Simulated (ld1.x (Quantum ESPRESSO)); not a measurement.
# Os: generating and testing a PAW potential, part 2 of 2

Task: generate the file, and judge it by its errors in other configurations, its logarithmic derivatives, its ghosts and its cutoff.

ld1.x (Quantum ESPRESSO) 7.5; LDA (PW92), scalar-relativistic. The steps go on from the part before.

## (3) Transferability test

Input file Os.test.in:

```
 &input
   title='Os', zed=76., rel=1, dft='PW', iswitch=2,
   config='[Xe] 4f14 5d6 6s0.5 6p0'
 /
 &test
   file_pseudo='Os.UPF', nconf=10,
   configts(1)='4f14 5s2 5p6 5d6 6s0.5 6p0',
   configts(2)='4f14 5s2 5p6 5d6 6s2 6p0',
   configts(3)='4f14 5s2 5p6 5d6 6s1 6p0',
   configts(4)='4f14 5s2 5p6 5d6 6s0 6p0',
   configts(5)='4f14 5s1 5p6 5d6 6s2 6p0',
   configts(6)='4f14 5s2 5p6 5d7 6s1 6p0',
   configts(7)='4f14 5s2 5p6 5d6.5 6s1.5 6p0',
   configts(8)='4f14 5s2 5p6 5d5 6s2 6p1',
   configts(9)='4f14 5s2 5p6 5d6 6s0.5 6p0', lsdts(9)=1,
   configts(10)='4f14 5s2 5p6 5d6 6s2 6p0', lsdts(10)=1
 /
```

On the command line:

```sh
$ ld1.x < Os.test.in > Os.test.out
```

Os.test.out, the pseudopotential blocks, each with the warnings that came before it:

```text
     ---------------------- Testing the pseudopotential ----------------------

     Os
     scalar relativistic calculation

     atomic number is 76.00   valence charge is 30.00
     dft =SLA  PW   NOGX NOGC   lsd =0 sic =0 latt =0  beta=0.20 tr2=1.0E-14
     mesh =1275 r(mesh) =  98.91557 xmin = -7.00 dx = 0.01250

     n l     nl             e AE (Ry)        e PS (Ry)    De AE-PS (Ry)
     4 3     4F   1(14.00)       -4.76772       -4.76769       -0.00003
     1 0     5S   1( 2.00)       -7.67437       -7.67436       -0.00002
     2 1     5P   1( 6.00)       -4.67821       -4.67819       -0.00001
     3 2     5D   1( 6.00)       -1.37585       -1.37585       -0.00000
     2 0     6S   1( 0.50)       -1.26873       -1.26873       -0.00000
     3 1     6P   1( 0.00)       -0.77612       -0.77611       -0.00000

     eps = 9.9E-16  iter =  6

     Etot =  -34486.742533 Ry,  -17243.371267 Ha, -469216.035722 eV
     Etotps = -1462.038305 Ry,    -731.019153 Ha,  -19892.044513 eV

     Ekin =    1502.432131 Ry,     751.216066 Ha,   20441.630515 eV
     Encl =   -3107.928888 Ry,   -1553.964444 Ha,  -42285.526698 eV
     Ehrt =     799.466444 Ry,     399.733222 Ha,   10877.295099 eV
     Ecxc =    -656.007992 Ry,    -328.003996 Ha,   -8925.443429 eV
     (Ecc =     -24.512231 Ry,     -12.256116 Ha,    -333.505895 eV)

     ---------------------- End of pseudopotential test ----------------------

     ---------------------- Testing the pseudopotential ----------------------

     Os
     scalar relativistic calculation

     atomic number is 76.00   valence charge is 30.00
     dft =SLA  PW   NOGX NOGC   lsd =0 sic =0 latt =0  beta=0.20 tr2=1.0E-14
     mesh =1275 r(mesh) =  98.91557 xmin = -7.00 dx = 0.01250

     n l     nl             e AE (Ry)        e PS (Ry)    De AE-PS (Ry)
     4 3     4F   1(14.00)       -3.84363       -3.84332       -0.00031
     1 0     5S   1( 2.00)       -6.74995       -6.74985       -0.00010
     2 1     5P   1( 6.00)       -3.75245       -3.75241       -0.00004
     3 2     5D   1( 6.00)       -0.47492       -0.47488       -0.00004
     2 0     6S   1( 2.00)       -0.46884       -0.46881       -0.00003
     3 1     6P   1( 0.00)       -0.10237       -0.10241        0.00004

     eps = 6.7E-15  iter = 14

     Etot =  -34488.030947 Ry,  -17244.015474 Ha, -469233.565485 eV
     Etotps = -1463.327131 Ry,    -731.663566 Ha,  -19909.579888 eV
     dEtot_ae =      -1.288414 Ry
     dEtot_ps =      -1.288826 Ry,   Delta E=       0.000412 Ry

     Ekin =    1503.998993 Ry,     751.999497 Ha,   20462.948763 eV
     Encl =   -3137.044833 Ry,   -1568.522416 Ha,  -42681.669309 eV
     Ehrt =     826.399770 Ry,     413.199885 Ha,   11243.741665 eV
     Ecxc =    -656.681062 Ry,    -328.340531 Ha,   -8934.601007 eV
     (Ecc =     -24.512231 Ry,     -12.256116 Ha,    -333.505895 eV)

     ---------------------- End of pseudopotential test ----------------------

     ---------------------- Testing the pseudopotential ----------------------

     Os
     scalar relativistic calculation

     atomic number is 76.00   valence charge is 30.00
     dft =SLA  PW   NOGX NOGC   lsd =0 sic =0 latt =0  beta=0.20 tr2=1.0E-14
     mesh =1275 r(mesh) =  98.91557 xmin = -7.00 dx = 0.01250

     n l     nl             e AE (Ry)        e PS (Ry)    De AE-PS (Ry)
     4 3     4F   1(14.00)       -4.43960       -4.43944       -0.00016
     1 0     5S   1( 2.00)       -7.34655       -7.34651       -0.00004
     2 1     5P   1( 6.00)       -4.35031       -4.35029       -0.00002
     3 2     5D   1( 6.00)       -1.05852       -1.05850       -0.00002
     2 0     6S   1( 1.00)       -0.98983       -0.98982       -0.00001
     3 1     6P   1( 0.00)       -0.53660       -0.53660        0.00000

     eps = 3.9E-15  iter = 15

     Etot =  -34487.306565 Ry,  -17243.653282 Ha, -469223.709761 eV
     Etotps = -1462.602521 Ry,    -731.301261 Ha,  -19899.721064 eV
     dEtot_ae =      -0.564031 Ry
     dEtot_ps =      -0.564216 Ry,   Delta E=       0.000185 Ry

     Ekin =    1503.112606 Ry,     751.556303 Ha,   20450.888852 eV
     Encl =   -3118.337211 Ry,   -1559.168606 Ha,  -42427.139148 eV
     Ehrt =     808.866970 Ry,     404.433485 Ha,   11005.195769 eV
     Ecxc =    -656.244886 Ry,    -328.122443 Ha,   -8928.666536 eV
     (Ecc =     -24.512231 Ry,     -12.256116 Ha,    -333.505895 eV)

     ---------------------- End of pseudopotential test ----------------------

     ---------------------- Testing the pseudopotential ----------------------

     Os
     scalar relativistic calculation

     atomic number is 76.00   valence charge is 30.00
     dft =SLA  PW   NOGX NOGC   lsd =0 sic =0 latt =0  beta=0.20 tr2=1.0E-14
     mesh =1275 r(mesh) =  98.91557 xmin = -7.00 dx = 0.01250

     n l     nl             e AE (Ry)        e PS (Ry)    De AE-PS (Ry)
     4 3     4F   1(14.00)       -5.11307       -5.11318        0.00011
     1 0     5S   1( 2.00)       -8.01898       -8.01899        0.00000
     2 1     5P   1( 6.00)       -5.02248       -5.02245       -0.00003
     3 2     5D   1( 6.00)       -1.70725       -1.70724       -0.00000
     2 0     6S   1( 0.00)       -1.55618       -1.55618        0.00000
     3 1     6P   1( 0.00)       -1.02423       -1.02424        0.00001

     eps = 8.3E-15  iter = 16

     Etot =  -34486.036814 Ry,  -17243.018407 Ha, -469206.433923 eV
     Etotps = -1461.332366 Ry,    -730.666183 Ha,  -19882.439725 eV
     dEtot_ae =       0.705719 Ry
     dEtot_ps =       0.705939 Ry,   Delta E=      -0.000220 Ry

     Ekin =    1501.586131 Ry,     750.793065 Ha,   20430.120095 eV
     Encl =   -3096.898298 Ry,   -1548.449149 Ha,  -42135.447871 eV
     Ehrt =     789.744420 Ry,     394.872210 Ha,   10745.020227 eV
     Ecxc =    -655.764620 Ry,    -327.882310 Ha,   -8922.132177 eV
     (Ecc =     -24.512231 Ry,     -12.256116 Ha,    -333.505895 eV)

     ---------------------- End of pseudopotential test ----------------------

     Warning: n=1, l=0 expected 0 nodes, found 1
     Warning: n=2, l=0 expected 1 nodes, found 2
     Warning: n=2, l=1 expected 0 nodes, found 1
     Warning: n=4, l=3 expected 0 nodes, found 1
     ---------------------- Testing the pseudopotential ----------------------

     Os
     scalar relativistic calculation

     atomic number is 76.00   valence charge is 30.00
     dft =SLA  PW   NOGX NOGC   lsd =0 sic =0 latt =0  beta=0.20 tr2=1.0E-14
     mesh =1275 r(mesh) =  98.91557 xmin = -7.00 dx = 0.01250

     n l     nl             e AE (Ry)        e PS (Ry)    De AE-PS (Ry)
     4 3     4F   1(14.00)       -4.97020       -4.97974        0.00954  !
     1 0     5S   1( 1.00)       -7.77558       -7.76771       -0.00788  !
     2 1     5P   1( 6.00)       -4.72523       -4.72692        0.00170
     3 2     5D   1( 6.00)       -1.29718       -1.29526       -0.00192
     2 0     6S   1( 2.00)       -1.08222       -1.08360        0.00138
     3 1     6P   1( 0.00)       -0.58797       -0.58891        0.00094

     eps = 3.6E-15  iter = 30

     Etot =  -34480.787307 Ry,  -17240.393654 Ha, -469135.010743 eV
     Etotps = -1456.081932 Ry,    -728.040966 Ha,  -19811.003930 eV
     dEtot_ae =       5.955226 Ry
     dEtot_ps =       5.956373 Ry,   Delta E=      -0.001147 Ry

     Ekin =    1494.489869 Ry,     747.244935 Ha,   20333.570539 eV
     Encl =   -3091.798424 Ry,   -1545.899212 Ha,  -42066.060562 eV
     Ehrt =     796.646491 Ry,     398.323246 Ha,   10838.927690 eV
     Ecxc =    -655.419868 Ry,    -327.709934 Ha,   -8917.441597 eV
     (Ecc =     -24.512231 Ry,     -12.256116 Ha,    -333.505895 eV)

     ---------------------- End of pseudopotential test ----------------------

     ---------------------- Testing the pseudopotential ----------------------

     Os
     scalar relativistic calculation

     atomic number is 76.00   valence charge is 30.00
     dft =SLA  PW   NOGX NOGC   lsd =0 sic =0 latt =0  beta=0.20 tr2=1.0E-14
     mesh =1275 r(mesh) =  98.91557 xmin = -7.00 dx = 0.01250

     n l     nl             e AE (Ry)        e PS (Ry)    De AE-PS (Ry)
     4 3     4F   1(14.00)       -3.66723       -3.66631       -0.00092
     1 0     5S   1( 2.00)       -6.57890       -6.57910        0.00020
     2 1     5P   1( 6.00)       -3.59178       -3.59155       -0.00023
     3 2     5D   1( 7.00)       -0.36207       -0.36208        0.00001
     2 0     6S   1( 1.00)       -0.41842       -0.41839       -0.00003
     3 1     6P   1( 0.00)       -0.08136       -0.08141        0.00005

     eps = 7.7E-15  iter = 14

     Etot =  -34488.005115 Ry,  -17244.002558 Ha, -469233.214020 eV
     Etotps = -1463.301038 Ry,    -731.650519 Ha,  -19909.224873 eV
     dEtot_ae =      -1.262582 Ry
     dEtot_ps =      -1.262733 Ry,   Delta E=       0.000151 Ry

     Ekin =    1503.730746 Ry,     751.865373 Ha,   20459.299069 eV
     Encl =   -3141.183922 Ry,   -1570.591961 Ha,  -42737.984482 eV
     Ehrt =     831.075045 Ry,     415.537523 Ha,   11307.352028 eV
     Ecxc =    -656.922908 Ry,    -328.461454 Ha,   -8937.891488 eV
     (Ecc =     -24.512231 Ry,     -12.256116 Ha,    -333.505895 eV)

     ---------------------- End of pseudopotential test ----------------------

     ---------------------- Testing the pseudopotential ----------------------

     Os
     scalar relativistic calculation

     atomic number is 76.00   valence charge is 30.00
     dft =SLA  PW   NOGX NOGC   lsd =0 sic =0 latt =0  beta=0.20 tr2=1.0E-14
     mesh =1275 r(mesh) =  98.91557 xmin = -7.00 dx = 0.01250

     n l     nl             e AE (Ry)        e PS (Ry)    De AE-PS (Ry)
     4 3     4F   1(14.00)       -3.75198       -3.75128       -0.00070
     1 0     5S   1( 2.00)       -6.66129       -6.66143        0.00014
     2 1     5P   1( 6.00)       -3.66927       -3.66911       -0.00016
     3 2     5D   1( 6.50)       -0.41628       -0.41627       -0.00001
     2 0     6S   1( 1.50)       -0.44288       -0.44285       -0.00003
     3 1     6P   1( 0.00)       -0.09149       -0.09153        0.00004

     eps = 8.1E-15  iter = 13

     Etot =  -34488.025835 Ry,  -17244.012918 Ha, -469233.495929 eV
     Etotps = -1463.321881 Ry,    -731.660940 Ha,  -19909.508449 eV
     dEtot_ae =      -1.283302 Ry
     dEtot_ps =      -1.283576 Ry,   Delta E=       0.000274 Ry

     Ekin =    1503.867702 Ry,     751.933851 Ha,   20461.162450 eV
     Encl =   -3139.202513 Ry,   -1569.601256 Ha,  -42711.026040 eV
     Ehrt =     828.819236 Ry,     414.409618 Ha,   11276.660173 eV
     Ecxc =    -656.806305 Ry,    -328.403153 Ha,   -8936.305032 eV
     (Ecc =     -24.512231 Ry,     -12.256116 Ha,    -333.505895 eV)

     ---------------------- End of pseudopotential test ----------------------
```

3 tests gave no usable energy difference (4f14 5s2 5p6 5d5 6s2 6p1); the test run stopped with "negative rho".

Excitation and ionisation energies from 4f14 5s2 5p6 5d6 6s0.5 6p0, with the error of the potential. A star marks tests that logged a warning.

| valence configuration | charge | ΔE all-electron (eV) | error AE − PS (meV) |
| --- | --- | --- | --- |
| 4f14 5s2 5p6 5d6 6s2 6p0 | 0 | -17.530 | +5.6 |
| 4f14 5s2 5p6 5d6 6s1 6p0 | +1 | -7.674 | +2.5 |
| 4f14 5s2 5p6 5d6 6s0 6p0 | +2 | 9.602 | -3.0 |
| 4f14 5s1 5p6 5d6 6s2 6p0 * | +1 | 81.025 | -16 |
| 4f14 5s2 5p6 5d7 6s1 6p0 | 0 | -17.178 | +2.1 |
| 4f14 5s2 5p6 5d6.5 6s1.5 6p0 | 0 | -17.460 | +3.7 |

## (4) Does it scatter like the atom?

Taken from the files of the generation run. The phase is arctan(r·u′/u) with u = r·R, unwrapped, with energies in Ry. A pole is an energy at which the radial function vanishes at the test radius. The pseudo phase is shifted by a multiple of π to meet the all-electron one at the reference energy. Levels narrower than the energy grid can be missing from the poles. Left out: d, where the overlap operator is not positive , so their phases aren't trusted. The last column is the largest difference on the grid between −1 and +1 Ry.

| channel | radius (bohr) | reference (Ry) | poles AE | poles PS | window around the reference with phases within 0.05 rad (Ry) | largest difference near zero (rad) |
| --- | --- | --- | --- | --- | --- | --- |
| s | 2.40 | -1.27 | -7.64, 1.95 | -7.64, 2.00 | the whole range | 0.002 |
| p | 2.40 | -0.78 | -4.55, 3.99 | -4.55, 3.20 | below 3.2 | 0.029 |
| f | 2.40 | -4.77 | -4.78, 3.46 | -4.78, 3.52 | the whole range | 0.007 |

Phases (rad) along the scan:

```csv
E (Ry),p AE,p PS,f AE,f PS
-10.00,1.423,1.423,1.440,1.440
-9.52,1.418,1.418,1.437,1.437
-9.04,1.413,1.412,1.433,1.433
-8.56,1.407,1.406,1.429,1.429
-8.08,1.400,1.399,1.425,1.425
-7.60,1.391,1.390,1.421,1.421
-7.12,1.381,1.380,1.416,1.416
-6.64,1.369,1.367,1.410,1.410
-6.16,1.351,1.349,1.404,1.404
-5.68,1.321,1.320,1.397,1.397
-5.20,1.244,1.242,1.388,1.388
-4.72,-1.119,-1.120,-1.738,-1.738
-4.24,-1.706,-1.707,-1.767,-1.767
-3.76,-1.769,-1.770,-1.780,-1.780
-3.28,-1.808,-1.809,-1.794,-1.794
-2.80,-1.846,-1.848,-1.810,-1.810
-2.32,-1.893,-1.894,-1.831,-1.831
-1.84,-1.955,-1.956,-1.858,-1.858
-1.36,-2.051,-2.052,-1.895,-1.895
-0.88,-2.218,-2.218,-1.947,-1.947
-0.40,-2.560,-2.562,-2.029,-2.029
0.08,-3.249,-3.265,-2.178,-2.177
0.56,-3.936,-3.964,-2.507,-2.504
1.04,-4.276,-4.304,-3.290,-3.279
1.52,-4.442,-4.471,-4.073,-4.063
2.00,-4.537,-4.569,-4.404,-4.397
2.48,-4.600,-4.636,-4.558,-4.552
2.96,-4.645,-4.689,-4.648,-4.642
3.44,-4.680,-4.736,-4.711,-4.704
3.92,-4.709,-4.784,-4.762,-4.754
4.40,-4.734,-4.841,-4.811,-4.799
4.88,-4.758,-4.924,-4.864,-4.847
```

## (5) Plane-wave convergence, by spherical Bessel functions

A separate test, outside the generator: the pseudo-atom's Hamiltonian at the reference potential is diagonalised in spherical Bessel functions j_l(qr) that vanish at 20 bohr, with q² up to the cutoff.

No cutoffs are read. The overlap operator is not positive in d (lowest eigenvalue -0.125), so the test is not defined there. The ghost test is not conclusive.

## (6) Outcome

The summary covers parts 1 to 2.

| quantity | value |
| --- | --- |
| cutoffs | not determined |
| bound ghosts | not determined |
| largest test error (AE − PS) | -16 meV, for 4f14 5s1 5p6 5d6 6s2 6p0 (this test logged a warning) (3 tests unsolved) |
| largest phase difference near zero energy, channels read | 0.029 rad |
| lowest eigenvalue of the overlap (Bessel basis) | -0.125 (d) |
| density cutoff estimated by the generator | 948 Ry |

What this shows: The overlap operator is not positive definite in d, so a plane-wave run would break down once the basis is large enough. By total energies transferability is good where solved: the largest error is 16 meV on 81.0 eV, for 4f14 5s1 5p6 5d6 6s2 6p0. The test run broke off, so later configurations gave nothing; the verdict rests on few tests. No cutoffs are read. Ghosts could not be judged. Near zero energy the phases of the channels with partial waves that could be evaluated agree within 0.029 rad. These are tests on the free atom; a crystal test is still owed.

Timing: the run behind this took 2.8 s of wall time on one thread of Arm Neoverse V1. The machine was shared, so the time is rough.
